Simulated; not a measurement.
# TaGaMo3: a trial structure relaxed, part 2 of 2

Aim: relax a trial structure of TaGaMo3 and see where it ends.

DFT PBE, scalar-relativistic, plane waves, PAW. Earlier steps stand in the parts before.

## 4. Spin check on a coarse mesh

File input.yaml:

```yaml
crystal:
  lattice:
    - [4.5520330003, 0.0, 0.0]
    - [0.0, 4.5520330003, 0.0]
    - [0.0, 0.0, 4.5520330003]
  atoms:
    - { symbol: Ta, position: [0.0, 0.0, 0.0] }
    - { symbol: Ga, position: [0.5, 0.5, 0.5] }
    - { symbol: Mo, position: [0.0, 0.5, 0.5], spin: 1.0 }
    - { symbol: Mo, position: [0.5, 0.0, 0.5], spin: 1.0 }
    - { symbol: Mo, position: [0.5, 0.5, 0.0], spin: 1.0 }
basis:
  ecutwfc: 420
kpoints:
  mp_grid: { grid: [4, 4, 4] }
hamiltonian:
  xc: pbe
scf:
  occupations: { method: gaussian, width: 0.1 }
  lower_state_search: "off"
output:
  forces: true
  stress: true
  eigenvalues: true
  populations: true
magnetization:
  spin_polarized: true
```

Started as:

```sh
> dft run input.yaml --threads 1 --pin off --max-ram 2560MiB --backend cpu --events-out ev --progress --plain --runs-dir out
```

The log of the run (excerpt; [...] marks lines left out):

```text
[...]
SCF converged after 18 iterations
Magnetization: 0.0000 μB (34.0000 up, 34.0000 down)
Absolute magnetization: 0.0000 μB (∫|ρ↑−ρ↓|, with the PAW one-centre terms)
Spin contamination: 0.0000 ħ² per cell (⟨S²⟩ above its minimum at these occupations)
Per-site moments (μB) at R_I (Å): [(2.201689441264492e-6, 1.3277440286125437), (-1.8362101198099716e-8, 0.9388568063118751), (2.838096369563801e-7, 0.9388568063118751), (2.83809637112116e-7, 0.9388568063118751), (2.838096370377649e-7, 0.9388568063118751)]
Free energy (F): -28576.316530 eV
[...]
E sigma→0 (E₀):  -28576.296716 eV
Entropy (-TS):   -0.039628 eV (-7.926 meV/atom)
Fermi energy:    15.241967 eV
[...]
--- Forces (eV/Å), atoms counted from 1 ---
  atom   1  Ta    -0.00000000     0.00000000     0.00000000
  atom   2  Ga     0.00000000     0.00000000    -0.00000000
  atom   3  Mo     0.00000000     0.00000000     0.00000000
  atom   4  Mo    -0.00000000    -0.00000000    -0.00000000
  atom   5  Mo     0.00000000    -0.00000000    -0.00000000
[...]
--- Stress (GPa, compression-positive) ---
        0.088410      -0.000000       0.000000
       -0.000000       0.088410       0.000000
        0.000000       0.000000       0.088410
  P = ⅓ Tr σ = 0.0884 GPa (0.884 kbar)
--- Band table (eV; the first three rows and the last of 20) ---
[...]
--- Löwdin populations: 5 sites ---
  site symbol       q [e]    m [muB]
     0     Ta     12.4427     0.0000
     1     Ga     13.5215    -0.0000
     2     Mo     13.8760     0.0000
     3     Mo     13.8760     0.0000
     4     Mo     13.8760     0.0000
  spilling = 0.005996 (of n_electrons = 68.000000)
```

Wall time 10 s (1 thread of Intel Xeon Platinum 8259CL at 2.50GHz (Skylake/Cascade Lake), shared host); peak memory 0.44 GiB.

By site:

| atom | Löwdin electrons |
| --- | --- |
| Ta1 | 12.44 |
| Ga2 | 13.52 |
| Mo3 | 13.88 |
| Mo4 | 13.88 |
| Mo5 | 13.88 |

The Löwdin counts miss 0.41 of the 68 electrons, which the atomic orbitals do not span, so they are no charges.

The same cell is solved with trial moments on Mo. The largest site moment that stays is 0.00 μB and the cell's total 0.00 μB. The workflow keeps spin only above 0.25 μB on a site, so the next run goes without spin.

## 5. Final relaxation

The end of the coarse run is made exact in the group found at a tolerance of 0.06 Å and reduced to its primitive cell.

File input.yaml:

```yaml
crystal:
  lattice:
    - [4.5520330003, 0.0, 0.0]
    - [0.0, 4.5520330003, 0.0]
    - [0.0, 0.0, 4.5520330003]
  atoms:
    - { symbol: Ta, position: [0.0, 0.0, 0.0] }
    - { symbol: Ga, position: [0.5, 0.5, 0.5] }
    - { symbol: Mo, position: [0.0, 0.5, 0.5] }
    - { symbol: Mo, position: [0.5, 0.0, 0.5] }
    - { symbol: Mo, position: [0.5, 0.5, 0.0] }
basis:
  ecutwfc: 420
kpoints:
  mp_grid: { grid: [8, 8, 8] }
hamiltonian:
  xc: pbe
scf:
  occupations: { method: gaussian, width: 0.1 }
output:
  forces: true
  stress: true
  eigenvalues: true
relax:
  adjacent_minimum: "off"
  f_tol: 0.01
  max_steps: 80
  cell: { stress_tol: 0.05 }
```

Started as:

```sh
> dft run input.yaml --threads 1 --pin off --max-ram 2560MiB --backend cpu --events-out ev --progress --plain --runs-dir out
```

The log of the run (excerpt; [...] marks lines left out):

```text
Warning: RAYON_NUM_THREADS=1 ignored (pool sized by the plan → 1); use --threads N
[...]
[... 5 set-up lines as earlier in the session ...]
[...]
Crystal: 5 atoms, lattice volume = 94.323 Å³
Basis set: ecut = 420 eV, 1839 PW (Γ), exchange–correlation on 64×64×64 points (8 copies of the dense FFT grid, shifted against one another)
Bands: 41, of which v1, the nominal top of the filled ones, is band 34 counted from 1 (33 counted from 0)
[... 1 set-up line as earlier in the session ...]
Space group: Pm-3m (ITA 221), of the structure as read, at distance tolerance 4.6e-5 Å
k-points: 35 of 512
[...]
  atom   5  Mo    -0.00000000    -0.00000000     0.00000000
[...]
--- Stress (GPa, compression-positive) ---
        0.032290      -0.000000      -0.000000
       -0.000000       0.032290       0.000000
       -0.000000       0.000000       0.032290
  P = ⅓ Tr σ = 0.0323 GPa (0.323 kbar)
--- Band table (eV; the first three rows and the last of 35) ---
[...]
--- Relaxed structure (1 steps of the walk, 1 accepted, 1 SCFs on fresh bases) ---
  F+E_penalty+E_count = -28576.30332130 eV   max|allowed force component| = 2.264e-28 eV/Å   (the final SCF, on the basis selected at the relaxed cell)
  cell:  # Å, volume = 94.3227 Å³
    - [4.5520330003, 0.0, 0.0]
    - [0.0, 4.5520330003, 0.0]
    - [0.0, 0.0, 4.5520330003]
  atoms:
    - { symbol: Ta, position: [0.0, 0.0, 0.0] }
    - { symbol: Ga, position: [0.49999999999999994, 0.49999999999999994, 0.49999999999999994] }
    - { symbol: Mo, position: [0.0, 0.49999999999999994, 0.49999999999999994] }
    - { symbol: Mo, position: [0.49999999999999994, 0.0, 0.49999999999999994] }
    - { symbol: Mo, position: [0.49999999999999994, 0.49999999999999994, 0.0] }
```

It took 21 s on 1 thread of Intel Xeon Platinum 8259CL at 2.50GHz (Skylake/Cascade Lake), shared host; peak memory 0.47 GiB.

Step by step:

```
step  E - E(step 1) (eV/cell)  largest force component (eV/Å)  pressure (GPa)  volume (Å³)
   1                   0.0000                          0.0000            0.03        94.32
   2                   0.0000                          0.0000            0.03        94.32
```

Step 1 is the start. Step 2 repeats the geometry before it on a plane-wave basis chosen anew for that cell, so its energy need not be comparable with the rows above.

|  | before | after | change |
| --- | --- | --- | --- |
| a (Å) | 4.552 | 4.552 | 0.0 % |
| b (Å) | 4.552 | 4.552 | 0.0 % |
| c (Å) | 4.552 | 4.552 | 0.0 % |
| volume (Å³/atom) | 18.86 | 18.86 | 0.0 % |
| shortest distance (Å) | 2.276 | 2.276 | 0.0 % |
| space group (0.01 Å) | Pm-3m | Pm-3m | same |

The run keeps the 48 symmetry operations of the start, so it could not have lowered the symmetry.

## 6. What came out

The summary covers parts 1 to 2. Changes of volume or cell count from the first structure of part 1.

| quantity | value |
| --- | --- |
| symmetry at the end (tolerance 0.05 Å) | space group Pm-3m (No. 221) |
| conventional cell | a = 4.552 Å, b = 4.552 Å, c = 4.552 Å, α = 90.00°, β = 90.00°, γ = 90.00° |
| volume | 18.86 Å³/atom |
| energy over the elements | +1.41 eV/atom |
| gap on the mesh | none (metal) |

In words: The space group Pm-3m (No. 221) is kept, and the volume per atom grows by 17.8 % from the first guess. With a positive formation energy it can't be a ground state. No finished test with a distortion of lower symmetry is shown, so the end may be a saddle point. The runs treat Ta without spin-orbit coupling. Other magnetic orders were not searched.
